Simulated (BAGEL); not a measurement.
# HF/3-21G (density fitting with cc-pvqz-jkfit) run of AlGeNH4O (SMILES [NH2][GeH]1[O][AlH]1)

Aim: the vertical ionisation energy of AlGeNH4O at HF/3-21G (density fitting with cc-pvqz-jkfit), from 2 runs. 

Program for the calculation: BAGEL 1.2.2.

4 further runs of the same task are left out: 4 set aside as unsound or not needed.

## Step 1: The system as given

The species is AlGeNH4O (8 atoms), meant as a singlet with charge 0. As SMILES, `[NH2][GeH]1[O][AlH]1`. The shape is that of a PBE0-D4/def2-TZVP optimisation. This is one conformer, not always the lowest.

Bond lengths: N1–Ge2 1.822 Å, Ge2–O3 1.896 Å, Ge2–Al4 2.331 Å, O3–Al4 1.699 Å, N1–H5 1.009 Å, N1–H6 1.008 Å, Ge2–H7 1.543 Å, Al4–H8 1.577 Å. Some angles: N1–Ge2–O3 114.7°, N1–Ge2–Al4 126.9°, O3–Ge2–Al4 46.0°, Ge2–O3–Al4 80.7°, Ge2–Al4–O3 53.4°, N1–Ge2–H7 103.9°, O3–Ge2–H7 108.8°, Al4–Ge2–H7 128.4°, Ge2–N1–H5 116.8°, Ge2–N1–H6 117.5°.

## Step 2: A single-point energy at HF/3-21G (density fitting with cc-pvqz-jkfit)

The input, job.json:

```json
{ "bagel" : [

{
  "title" : "molecule",
  "basis" : "3-21g",
  "df_basis" : "cc-pvqz-jkfit",
  "angstrom" : true,
  "geometry" : [
    { "atom" : "N", "xyz" : [   -1.000700,    1.330400,    0.514400 ] },
    { "atom" : "Ge", "xyz" : [    0.239100,    0.000100,    0.626900 ] },
    { "atom" : "O", "xyz" : [    1.177500,   -0.346000,   -0.983500 ] },
    { "atom" : "Al", "xyz" : [    0.431500,   -1.856900,   -0.769100 ] },
    { "atom" : "H", "xyz" : [   -0.662600,    2.276400,    0.611900 ] },
    { "atom" : "H", "xyz" : [   -1.682100,    1.271200,   -0.226100 ] },
    { "atom" : "H", "xyz" : [    1.237900,    0.511900,    1.685400 ] },
    { "atom" : "H", "xyz" : [    0.351700,   -3.244100,   -1.515600 ] }
  ]
},
{
  "title" : "hf"
},
{
  "title" : "print",
  "file" : "orbitals.molden",
  "orbitals" : true
}

]}
```

The run is started by

```console
$ BAGEL_NUM_THREADS=1 BAGEL job.json > job.out
```

Log:

```text
* using 1 threads per process

  ===============================================================
  ===============================================================

  *** Geometry ***

  { "atom" : "N", "xyz" : [     -1.891049,      2.514092,      0.972075 ] },
  { "atom" : "Ge", "xyz" : [      0.451834,      0.000189,      1.184669 ] },
  { "atom" : "O", "xyz" : [      2.225153,     -0.653845,     -1.858546 ] },
  { "atom" : "Al", "xyz" : [      0.815417,     -3.509032,     -1.453388 ] },
  { "atom" : "H", "xyz" : [     -1.252133,      4.301773,      1.156323 ] },
  { "atom" : "H", "xyz" : [     -3.178708,      2.402220,     -0.427267 ] },
  { "atom" : "H", "xyz" : [      2.339292,      0.967351,      3.184944 ] },
  { "atom" : "H", "xyz" : [      0.664617,     -6.130461,     -2.864069 ] },

  Number of auxiliary basis functions:      782

  Since a DF basis is specified, we compute 2- and 3-index integrals:
    o Being stored without compression. Storage requirement is 0.023 GB

  Number of basis functions:       61
  Number of electrons      :       64

    * METHOD: MOLECULE                             0.43

  *** RHF ***

  === Nuclear Repulsion ===
   340.2933502514

      * DIIS with orbital gradients will be used.

  === RHF iteration (3-21g) ===
      0      -2436.57768950          0.03034455           0.10
      1      -2436.64267695          0.02960216           0.09
      2      -2436.86857929          0.00319064           0.09
      3      -2436.87205716          0.00133514           0.10
      4      -2436.87276680          0.00019204           0.09
      5      -2436.87281236          0.00007408           0.08
      6      -2436.87282070          0.00002443           0.09
      7      -2436.87282148          0.00000889           0.09
      8      -2436.87282158          0.00000421           0.09
      9      -2436.87282159          0.00000130           0.09
     10      -2436.87282159          0.00000038           0.09
     11      -2436.87282159          0.00000012           0.09
     12      -2436.87282159          0.00000005           0.09
     13      -2436.87282159          0.00000002           0.09
     14      -2436.87282159          0.00000001           0.09
    * SCF iteration converged.

    * Permanent dipole moment:
           (    0.587847,     0.526424,    -0.047009) a.u.

    * METHOD: HF                                   1.50

    * METHOD: PRINT                                0.00

  ===============================================================
```

It took 2.2 s on 1 thread of Intel Xeon 6975P-C (Granite Rapids), shared host; peak memory 0.14 GiB.

## Step 3: The doublet cation, same level

The input, calc.json:

```json
{ "bagel" : [

{
  "title" : "molecule",
  "basis" : "3-21g",
  "df_basis" : "cc-pvqz-jkfit",
  "angstrom" : "true",
  "geometry" : [
    { "atom" : "N", "xyz" : [      -1.000700,       1.330400,       0.514400 ] },
    { "atom" : "Ge", "xyz" : [       0.239100,       0.000100,       0.626900 ] },
    { "atom" : "O", "xyz" : [       1.177500,      -0.346000,      -0.983500 ] },
    { "atom" : "Al", "xyz" : [       0.431500,      -1.856900,      -0.769100 ] },
    { "atom" : "H", "xyz" : [      -0.662600,       2.276400,       0.611900 ] },
    { "atom" : "H", "xyz" : [      -1.682100,       1.271200,      -0.226100 ] },
    { "atom" : "H", "xyz" : [       1.237900,       0.511900,       1.685400 ] },
    { "atom" : "H", "xyz" : [       0.351700,      -3.244100,      -1.515600 ] }
  ]
},

{
  "title" : "uhf",
  "charge" : 1,
  "nopen" : 1
},

{
  "title" : "print",
  "file" : "orbitals.molden",
  "orbitals" : "true"
}

]}
```

The run is started by

```console
$ BAGEL_NUM_THREADS=1 BAGEL calc.json > calc.out
```

Log:

```text
* using 1 threads per process

  ===============================================================
  ===============================================================

  *** Geometry ***

  { "atom" : "N", "xyz" : [     -1.891049,      2.514092,      0.972075 ] },
  { "atom" : "Ge", "xyz" : [      0.451834,      0.000189,      1.184669 ] },
  { "atom" : "O", "xyz" : [      2.225153,     -0.653845,     -1.858546 ] },
  { "atom" : "Al", "xyz" : [      0.815417,     -3.509032,     -1.453388 ] },
  { "atom" : "H", "xyz" : [     -1.252133,      4.301773,      1.156323 ] },
  { "atom" : "H", "xyz" : [     -3.178708,      2.402220,     -0.427267 ] },
  { "atom" : "H", "xyz" : [      2.339292,      0.967351,      3.184944 ] },
  { "atom" : "H", "xyz" : [      0.664617,     -6.130461,     -2.864069 ] },

  Number of auxiliary basis functions:      782

  Since a DF basis is specified, we compute 2- and 3-index integrals:
    o Being stored without compression. Storage requirement is 0.023 GB

  Number of basis functions:       61
  Number of electrons      :       64

    * METHOD: MOLECULE                             0.43

  *** Open-shell HF ***

  === Nuclear Repulsion ===
   340.2933502514

      * DIIS with orbital gradients will be used.

  === UHF iteration (3-21g) ===
      0      -2436.28208666          0.05839108           0.19
      1      -2436.33795723          0.06140656           0.21
      2      -2436.40497253          0.05207728           0.17
      3      -2436.59310661          0.00364407           0.17
      4      -2436.59777413          0.00265897           0.17
      5      -2436.60101017          0.00215361           0.17
      6      -2436.60584629          0.00131183           0.17
      7      -2436.60809096          0.00042766           0.20
      8      -2436.60824220          0.00014762           0.17
      9      -2436.60826494          0.00006567           0.17
[... 24 lines of this table left out ...]
     34      -2436.60827444          0.00000002           0.17
     35      -2436.60827444          0.00000001           0.18
     36      -2436.60827444          0.00000001           0.17
     37      -2436.60827444          0.00000001           0.17
    * SCF iteration converged.

    * S^2 (UHF) is 0.7761

    * Permanent dipole moment:
           (    0.219156,     1.410131,     0.540170) a.u.

    * METHOD: UHF                                  6.80

    * METHOD: PRINT                                0.00

  ===============================================================
```

It took 7.5 s on 1 thread of Intel Xeon 6975P-C (Granite Rapids), shared host; peak memory 0.14 GiB.

## Step 4: Results

At HF/3-21G (density fitting with cc-pvqz-jkfit):

| quantity | value |
| --- | --- |
| singlet AlGeNH4O: total energy | -2436.87282 Eh |
| singlet AlGeNH4O: dipole moment | 2.01 D |
| singlet AlGeNH4O: HOMO energy | -8.59 eV |
| singlet AlGeNH4O: LUMO energy | 1.49 eV |
| singlet AlGeNH4O: HOMO–LUMO gap | 10.08 eV |
| doublet cation: total energy | -2436.60827 Eh |
| doublet cation: ⟨S²⟩ | 0.776 |
| vertical ionisation energy (to the doublet cation) | 7.199 eV |

**Reading.** Removing an electron at fixed nuclei costs 7.20 eV (695 kJ/mol). −ε(HOMO) before ionisation, 8.59 eV, is 1.39 eV above this ionisation energy.
